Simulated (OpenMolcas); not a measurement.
**C2H3F2Si (SMILES [CH]=C[SiH](F)F) at 3 levels**

We compute a comparison of 3 runs (UB3LYP/6-31G*, UM06-2X/cc-pVDZ, UPBE/cc-pVDZ) of C2H3F2Si. 

Program for the calculation: OpenMolcas 26.06.

2 further runs of the same task are left out: 2 set aside as unsound or not needed.

## 1. The structure to begin with

C2H3F2Si has 8 atoms, charge 0, and is taken as a doublet. As SMILES, `[CH]=C[SiH](F)F`. The Si3–F4 distance was set to 2.382 Å, away from the relaxed value. At this shape a bond of the SMILES string is far longer than usual.

Bond lengths: C1–C2 1.305 Å, C2–Si3 1.846 Å, Si3–F5 1.588 Å, C1–H6 1.082 Å, C2–H7 1.091 Å, Si3–H8 1.473 Å. Angles: C1–C2–Si3 118.6°, C2–Si3–F5 110.3°, C1–C2–H7 120.9°, Si3–C2–H7 120.5°, C2–C1–H6 137.0°, C2–Si3–H8 112.0°, F5–Si3–H8 108.9°. A long bond or contact: Si3–F4 2.382 Å.

## 2. The energy at UB3LYP/6-31G(d) (spherical functions) (run 1)

Input file calc.inp:

```
* C2H3F2Si Kohn-Sham DFT

&GATEWAY
  BasLib
  $CurrDir
  Coord
  8
  angstrom
  C        0.839999       1.216296       1.778618
  C        0.933499       0.860996       0.526118
  Si      -0.617601       0.500496      -0.407682
  F       -0.572000      -1.723000      -1.260300
  F       -0.735101       1.454596      -1.671382
  H        0.048499       1.376996       2.499318
  H        1.906299       0.778096       0.038318
  H       -1.817801       0.666996       0.430618
  Basis
  6-31Gs
  Group
  NoSym

&SEWARD
  GridInput
  Grid=UltraFine
  End of Grid

&SCF
  UHF
  Spin
  2
  KSDFT
  B3LYP
  Thresholds
  1e-10 1e-07 1e-07 1e-05
  PrOrbitals
  1 1
```

The basis set 6-31G* is read from a file made from the Basis Set Exchange's data (not shown).

Launch:

```console
$ export MOLCAS_MEM=1860
$ pymolcas calc.inp > calc.log
```

What it wrote:

```text
--- Start Module: gateway ---
[...]
--- Stop Module: gateway /rc=_RC_ALL_IS_WELL_ ---
--- Start Module: seward ---
[...]
      Basis functions           80
--- Stop Module: seward /rc=_RC_ALL_IS_WELL_ ---
[...]
--- Start Module: scf ---
[...]
       Convergence after  22 Iterations
[...]
::    Total KS-DFT energy                            -567.0887813190
[...]
      Total spin, S                                     0.5057300882
[...]
      Total electronic charge=   47.000000
      Total            charge=   -0.000000
[...]
      Dipole Moment (debye):
      Origin of the operator (angstrom)=   -0.2225    0.3944   -0.3920
                   X=  3.6910E-01               Y=  3.4981E+00               Z=  3.2210E+00           Total=  4.7694E+00
      Quadrupole Moment (debye*angstrom):
[...]
--- Stop Module: scf /rc=_RC_ALL_IS_WELL_ ---
[...]
```

Wall time 62 s (1 thread of AMD EPYC 7R43 (Zen 3), shared host); peak memory 0.45 GiB.

## 3. A single-point energy at UM06-2X/cc-pVDZ (run 2)

Input file job.inp:

```
&GATEWAY
  BasLib=$CurrDir
  Coord
  8
  angstrom
  C        0.839999       1.216296       1.778618
  C        0.933499       0.860996       0.526118
  Si      -0.617601       0.500496      -0.407682
  F       -0.572000      -1.723000      -1.260300
  F       -0.735101       1.454596      -1.671382
  H        0.048499       1.376996       2.499318
  H        1.906299       0.778096       0.038318
  H       -1.817801       0.666996       0.430618
  Basis=cc-pVDZ
  Group=NoSym

&SEWARD
  GridInput
  Grid=UltraFine
  End of Grid

&SCF
  UHF
  Spin=2
  KSDFT=M062X
  Thresholds=1e-10 1e-07 1e-07 1e-05
  PrOrbitals=1
```

The basis set cc-pVDZ is read from a file made from the Basis Set Exchange's data (not shown).

Launch:

```console
$ export MOLCAS_MEM=1860
$ pymolcas job.inp > job.log
```

What it wrote:

```text
--- Start Module: gateway ---
[...]
--- Stop Module: gateway /rc=_RC_ALL_IS_WELL_ ---
--- Start Module: seward ---
[...]
      Basis functions           89
--- Stop Module: seward /rc=_RC_ALL_IS_WELL_ ---
[...]
--- Start Module: scf ---
[...]
       Convergence after  21 Iterations
[...]
::    Total KS-DFT energy                            -566.9721547183
[...]
      Total spin, S                                     0.5085583624
[...]
      Total electronic charge=   47.000000
      Total            charge=   -0.000000
[...]
      Dipole Moment (debye):
      Origin of the operator (angstrom)=   -0.2225    0.3944   -0.3920
                   X=  3.5094E-01               Y=  3.8241E+00               Z=  3.5166E+00           Total=  5.2071E+00
      Quadrupole Moment (debye*angstrom):
[...]
--- Stop Module: scf /rc=_RC_ALL_IS_WELL_ ---
[...]
```

Run time: 1.8 min. Hardware: 1 thread of AMD EPYC 7R43 (Zen 3), shared host; peak memory 0.49 GiB.

## 4. A single-point energy at UPBE/cc-pVDZ (run 3)

Input file run.inp:

```
&GATEWAY
  BasLib=$CurrDir
  Coord
  8
  angstrom
  C        0.839999       1.216296       1.778618
  C        0.933499       0.860996       0.526118
  Si      -0.617601       0.500496      -0.407682
  F       -0.572000      -1.723000      -1.260300
  F       -0.735101       1.454596      -1.671382
  H        0.048499       1.376996       2.499318
  H        1.906299       0.778096       0.038318
  H       -1.817801       0.666996       0.430618
  Basis=cc-pVDZ
  Group=NoSym

&SEWARD
  GridInput
  Grid=UltraFine
  End of Grid

&SCF
  UHF
  Spin=2
  KSDFT=PBE
  Thresholds=1e-10 1e-07 1e-07 1e-05
  PrOrbitals=1
```

The basis set cc-pVDZ is read from a file made from the Basis Set Exchange's data (not shown).

Launch:

```console
$ export MOLCAS_MEM=1860
$ pymolcas run.inp > run.log
```

What it wrote:

```text
--- Start Module: gateway ---
[...]
--- Stop Module: gateway /rc=_RC_ALL_IS_WELL_ ---
--- Start Module: seward ---
[...]
      Basis functions           89
--- Stop Module: seward /rc=_RC_ALL_IS_WELL_ ---
[...]
--- Start Module: scf ---
[...]
       Convergence after  23 Iterations
[...]
::    Total KS-DFT energy                            -566.6653423123
[...]
      Total spin, S                                     0.5041154528
[...]
      Total electronic charge=   47.000000
      Total            charge=   -0.000000
[...]
      Dipole Moment (debye):
      Origin of the operator (angstrom)=   -0.2225    0.3944   -0.3920
                   X=  3.8316E-01               Y=  3.2590E+00               Z=  2.9742E+00           Total=  4.4287E+00
      Quadrupole Moment (debye*angstrom):
[...]
--- Stop Module: scf /rc=_RC_ALL_IS_WELL_ ---
[...]
```

Run time: 83 s. Hardware: 1 thread of AMD EPYC 7R43 (Zen 3), shared host; peak memory 0.49 GiB.

## 5. The series

```
run                                level  energy (Eh)  dipole moment (D)  HOMO energy (eV)  LUMO energy (eV)  wall time
  1  UB3LYP/6-31G* (spherical functions)  -567.088781               4.77             -7.26             -3.42       62 s
  2                      UM06-2X/cc-pVDZ  -566.972155               5.21             -8.82             -2.21    1.8 min
  3                         UPBE/cc-pVDZ  -566.665342               4.43             -6.16             -4.32       83 s
```

## 6. Summary of results

| quantity | value |
| --- | --- |
| run 3: total energy | -566.66534 Eh |
| run 3: dipole moment | 4.43 D |
| run 3: HOMO energy (highest over α and β) | -6.16 eV |
| run 3: LUMO energy (lowest over α and β) | -4.32 eV |
| run 3: ⟨S²⟩ | 0.758 |

The dipole moment (its size) runs from 4.43 D (UPBE/cc-pVDZ) to 5.21 D (UM06-2X/cc-pVDZ). Totals of different functionals can't be ranked against each other. All runs together took 4.2 min, the longest 1.8 min.
